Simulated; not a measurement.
**The series with 75 electrons, Re to Mc⁴⁰⁺**

An exercise on one series of results from a longer session: the logs are not shown, and one member is left open.

Method: scalar-relativistic Kohn-Sham, LDA (Slater exchange, Perdew-Wang correlation), spin-polarised, spherical densities, finite nucleus; open shells are filled with parallel spins first. Code: a radial shooting solver on a logarithmic mesh, Libxc functionals.

### What is computed

- electrons: 75
- ions: Re, Hg⁵⁺, At¹⁰⁺, Th¹⁵⁺, Am²⁰⁺, Fm²⁵⁺, Db³⁰⁺, Ds³⁵⁺, Mc⁴⁰⁺
- configuration: [Xe] 4f14 5d5 6s2

Outer shells as boxes (Hund's rule):

[Xe] 4f14 5d5 6s2
```
[Xe] core
4f [↑↓][↑↓][↑↓][↑↓][↑↓][↑↓][↑↓]
5d [↑ ][↑ ][↑ ][↑ ][↑ ]
6s [↑↓]
```

The first run:

The run's settings:

```text
Z 75
configuration [Xe] 4f14 5d5 6s2
relativity scalar-relativistic
functional lda,pw
spin polarised
nucleus finite rms 5.3698 fm
c 137.035999084
```

Steps of the session up to this table: Re; Hg⁵⁺; At¹⁰⁺; Th¹⁵⁺; Am²⁰⁺; Fm²⁵⁺; Db³⁰⁺; Ds³⁵⁺; Mc⁴⁰⁺.

One of the session's tables, all rows but one given; the rest of the session is left out.

| ion | E (hartree) | ε(4f down) (eV) | ε(6s up) (eV) | ε(5d up) (eV) | ε(6s down) (eV) |
| --- | --- | --- | --- | --- | --- |
| Re | -16679.9392 | -41.913 | -6.738 | -6.500 | -5.171 |
| Hg⁵⁺ | -19599.5754 | -174.78 | -63.127 | -81.704 | -61.031 |
| At¹⁰⁺ | -22816.8304 | -364.31 | -148.97 | -195.57 | -146.45 |
| Th¹⁵⁺ | -26346.6135 | -602.19 | -260.71 | -341.77 | -257.76 |
| Am²⁰⁺ | -30209.4386 | -885.66 | -397.88 | -518.46 | -394.48 |
| Fm²⁵⁺ | -34430.9862 | -1213.3 | -560.99 | -724.85 | -557.11 |
| Db³⁰⁺ | ? | ? | ? | ? | ? |
| Ds³⁵⁺ | -44078.7426 | -1998.3 | -969.88 | -1225.4 | -964.92 |
| Mc⁴⁰⁺ | -49596.3017 | -2454.6 | -1219.5 | -1519.4 | -1213.9 |

**Question.** Estimate the row for Db³⁰⁺.

The run gave: E (hartree): -39040.9231; ε(4f down) (eV): -1584.4; ε(6s up) (eV): -751.11; ε(5d up) (eV): -960.56; ε(6s down) (eV): -746.72. In the column «E (hartree)» it lies between Ds³⁵⁺ (-44078.7426) and Fm²⁵⁺ (-34430.9862).

**Reading.** Between Re and Mc⁴⁰⁺, 6s down binds 235 times more strongly and its mean radius falls by a factor 4.64. 5d up drops below 6s up between Re and Hg⁵⁺. 5d down drops below 6s down between Re and Hg⁵⁺. With rising charge the levels order more and more by their principal quantum number, as in hydrogen. The configuration is held, so it need not be the ground state of every ion.

Cost: 9 timed runs behind this needed 0.25 to 0.27 s of wall time each (median 0.26 s), on one thread (processor not recorded).
